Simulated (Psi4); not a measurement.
# ClCs (CsCl) at B3LYP/def2-TZVP (core potential, sweep point 3)

Aim: the energy change on altering one bond length of ClCs (CsCl) at B3LYP/def2-TZVP (core potential, sweep point 3), from 2 runs. 

The results are computed with Psi4 1.11.

### Step 1. Starting point

The species is ClCs (2 atoms), typed as a singlet with charge 0. As SMILES, `[Cl][Cs]`. The bond length is the measured one.

Bond lengths: Cl1–Cs2 2.906 Å.

### Step 2. The energy at B3LYP/def2-TZVP (core potential, sweep point 3)

Contents of clcs.dat:

```
memory 1.6 GB

molecule {
  Cl     0.000000     0.000000     0.000000
  Cs     0.000000     0.000000     2.906272
  symmetry c1
}

set basis def2-TZVP
set reference rks
set puream true
set scf_type pk
set dft_radial_points 99
set dft_spherical_points 590

energy_value = energy("b3lyp")
```

Run with:

```console
psi4 clcs.dat clcs.out -n 1
```

clcs.out (excerpt; [...] marks lines left out):

```text
[...]
    !!!  WARNING: ECP capability is in beta. Please check occupations closely.  !!!
[...]
  Running in c1 symmetry.
[...]
  Nuclear repulsion =   27.858408721726676
[...]
  Multiplicity = 1
[...]
  Nalpha       = 13
  Nbeta        = 13
[...]
    Number of basis functions: 66
[...]
   @RKS iter   1:  -480.36569923595914   -4.96428e-01   7.26196e-03 ADIIS/DIIS
[...]
   @RKS iter   8:  -480.47273760423377   -6.98288e-08   4.30263e-07 DIIS
[...]
    Orbital Energies [Eh]
    ---------------------
    Doubly Occupied:
       1A   -101.379390     2A     -9.312191     3A     -7.068003
       4A     -7.067987     5A     -7.067987     6A     -1.058554
       7A     -0.672366     8A     -0.537825     9A     -0.537825
      10A     -0.525265    11A     -0.213218    12A     -0.211058
      13A     -0.211058
[...]
  @RKS Final Energy:  -480.47273760423377
   => Energetics <=
    Nuclear Repulsion Energy =             27.8584087217266756
    One-Electron Energy =                -726.8508096008088160
    Two-Electron Energy =                 243.9713082194597291
    DFT Exchange-Correlation Energy =     -25.4516449446113029
    Empirical Dispersion Energy =           0.0000000000000000
    VV10 Nonlocal Energy =                  0.0000000000000000
    Total Energy =                       -480.4727376042337710
[...]
 Multipole Moments:
 ------------------------------------------------------------------------------------
     Multipole            Electronic (a.u.)      Nuclear  (a.u.)        Total (a.u.)
 ------------------------------------------------------------------------------------
 L = 1.  Multiply by 2.5417464519 to convert [e a0] to [Debye]
 Dipole X            :         -0.0000000            0.0000000           -0.0000000
 Dipole Y            :          0.0000000            0.0000000            0.0000000
 Dipole Z            :         67.5859124          -63.6205596            3.9653528
 Magnitude           :                                                    3.9653528
[...]
```

Run time: 2.7 s. Hardware: 1 thread of Intel Xeon 6975P-C (Granite Rapids), shared host; peak memory 0.43 GiB.

### Step 3. The distorted shape, same level

Contents of input.dat:

```
memory 1.6 GB

molecule {
  0 1
  Cl     0.000000     0.000000    -2.325028
  Cs     0.000000     0.000000     2.906272
  symmetry c1
}

set basis def2-TZVP
set puream true
set scf_type pk
set dft_radial_points 99
set dft_spherical_points 590

energy("b3lyp")
print_variables()
```

Run with:

```console
psi4 -i input.dat -o output.dat -n 1
```

output.dat (excerpt; [...] marks lines left out):

```text
[...]
    !!!  WARNING: ECP capability is in beta. Please check occupations closely.  !!!
[...]
  Running in c1 symmetry.
[...]
  Nuclear repulsion =   15.476862965708332
[...]
  Multiplicity = 1
[...]
  Nalpha       = 13
  Nbeta        = 13
[...]
    Number of basis functions: 66
[...]
   @RKS iter   2:  -472.83665292120355    7.44773e+00   1.79436e-02 ADIIS/DIIS
[...]
   @RKS iter  12:  -480.40418949493466   -1.44046e-08   8.20473e-07 DIIS
[...]
 Multipole Moments:
 ------------------------------------------------------------------------------------
     Multipole            Electronic (a.u.)      Nuclear  (a.u.)        Total (a.u.)
 ------------------------------------------------------------------------------------
 L = 1.  Multiply by 2.5417464519 to convert [e a0] to [Debye]
 Dipole X            :         -0.0000000            0.0000000           -0.0000000
 Dipole Y            :         -0.0000000            0.0000000           -0.0000000
 Dipole Z            :        122.9302959         -114.5172349            8.4130610
 Magnitude           :                                                    8.4130610
[...]
```

Wall time 3 s (1 thread of Intel Xeon 6975P-C (Granite Rapids), shared host); peak memory 0.41 GiB.

### Step 4. What came out

At B3LYP/def2-TZVP (core potential, sweep point 3):

| quantity | value |
| --- | --- |
| first shape: total energy | -480.47274 Eh |
| first shape: dipole moment | 10.08 D |
| first shape: HOMO energy | -5.74 eV |
| first shape: LUMO energy | -1.35 eV |
| first shape: HOMO–LUMO gap | 4.40 eV |
| distorted shape: total energy | -480.40419 Eh |
| distorted shape: dipole moment | 21.38 D |
| distorted shape: HOMO energy | -3.71 eV |
| distorted shape: LUMO energy | -2.64 eV |
| distorted shape: HOMO–LUMO gap | 1.07 eV |
| energy change with the Cl1–Cs2 bond stretched from 2.906 to 5.231 Å | 1.865 eV |

In words: With the Cl1–Cs2 bond stretched from 2.906 to 5.231 Å the energy rises by 1.87 eV (43 kcal/mol). The first shape isn't relaxed at this level, so the change isn't measured from a minimum. 
